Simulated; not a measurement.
**Ga2Ag: which structure is lowest**

2 trial structures of Ga2Ag are relaxed, then compared.

Program: an electronic-structure code. Level of theory: DFT PBE, scalar-relativistic, plane waves, PAW. These are calculated values, not measurements.

## Step 1: The structure to begin with

Symmetry: R-3m, No. 166, trigonal system. Conventional cell: a = 3.511 Å, b = 3.511 Å, c = 15.904 Å, α = 90.00°, β = 90.00°, γ = 120.00°. Around Ga (site symmetry 3m) lie 3 Ag at 2.42 Å. Around Ag (site symmetry -3m) lie 6 Ga at 2.42 Å.

As a file:

```
Ga Ag
1.0
     1.75531    1.01343    5.30149
    -1.75531    1.01343    5.30149
     0.00000   -2.02686    5.30149
Ga Ag
2 1
Cartesian
  0.0000 0.0000 11.9284
  0.0000 0.0000 3.9761
  0.0000 0.0000 0.0000
```

This is candidate A: cadmium chloride type (R-3m, No. 166).

## Step 2: Probe: one point at the start (candidate A)

File input.yaml:

```yaml
crystal:
  lattice:
    - [1.7553129924, 1.0134304286, 5.3014942686]
    - [-1.7553129924, 1.0134304286, 5.3014942686]
    - [0.0, -2.0268608573, 5.3014942686]
  atoms:
    - { symbol: Ga, position: [0.75, 0.75, 0.75] }
    - { symbol: Ga, position: [0.25, 0.25, 0.25] }
    - { symbol: Ag, position: [0.0, 0.0, 0.0] }
basis:
  ecutwfc: 420
kpoints:
  mp_grid: { grid: [6, 6, 6] }
hamiltonian:
  xc: pbe
scf:
  occupations: { method: gaussian, width: 0.1 }
  lower_state_search: "off"
output:
  forces: true
  stress: true
  eigenvalues: true
```

On the command line:

```
$ dft run input.yaml --threads 1 --pin off --max-ram 2560MiB --backend cpu --events-out ev --progress --plain --runs-dir out
```

The program printed (excerpt; [...] marks lines left out):

```text
Warning: RAYON_NUM_THREADS=1 ignored (pool sized by the plan → 1); use --threads N
[...]
Pseudopotentials: kind: paw
Pseudopotential: Ga, paw, valence charge 13, recommended cutoff 420 eV (normal), Ga.paw
Pseudopotential: Ag, paw, valence charge 19, recommended cutoff 420 eV (normal), Ag.paw
Functional definition: PBE
[...]
Crystal: 3 atoms, lattice volume = 56.585 Å³
Basis set: ecut = 420 eV, 1091 PW (Γ), FFT grids on a1−a3, a2−a3, a3, exchange–correlation on 48×48×80 points (8 copies of the dense FFT grid, shifted against one another)
Bands: 27, of which v1, the nominal top of the filled ones, is band 23 counted from 1 (22 counted from 0)
Symmetry: 12 space group operations
[...]
SCF iter   7: F=-15154.741500 eV  HF=-15154.741500 eV  |F-HF|=2.08e-9  |Δ(HF+E_count)|=   3.61e-8  Δρ=5.85e-6  dr2=1.47e-8  ethr=2.22e-10  ⟨swp⟩=6.3  Hψ=3709  notcnv=0
[...]
SCF converged after 7 iterations
Free energy (F): -15154.741500 eV
[...]
E sigma→0 (E₀):  -15154.736407 eV
Entropy (-TS):   -0.010187 eV (-3.396 meV/atom)
Fermi energy:    11.856317 eV
[...]
--- Forces (eV/Å), atoms counted from 1 ---
  atom   1  Ga    -0.00000000    -0.00000000     2.98721786
  atom   2  Ga     0.00000000     0.00000000    -2.98721786
  atom   3  Ag     0.00000000     0.00000000    -0.00000000
[...]
--- Stress (GPa, compression-positive) ---
       23.404664      -0.000000      -0.000000
       -0.000000      23.404664       0.000000
       -0.000000       0.000000      16.531117
  P = ⅓ Tr σ = 21.1135 GPa (211.135 kbar)
--- Band table (eV; the first three rows and the last of 32) ---
[... band rows left out ...]
[...]
```

It took 2.1 s on 1 thread of Intel Xeon Platinum 8488C (Sapphire Rapids), shared host; peak memory 0.38 GiB.

Read-out: pressure 21.1 GPa, largest force 2.99 eV/Å, gap on this mesh none (metal). With stress or forces this large, a rough relaxation on a coarse mesh goes ahead of the careful one.

(Part 1 of 4 ends here.)
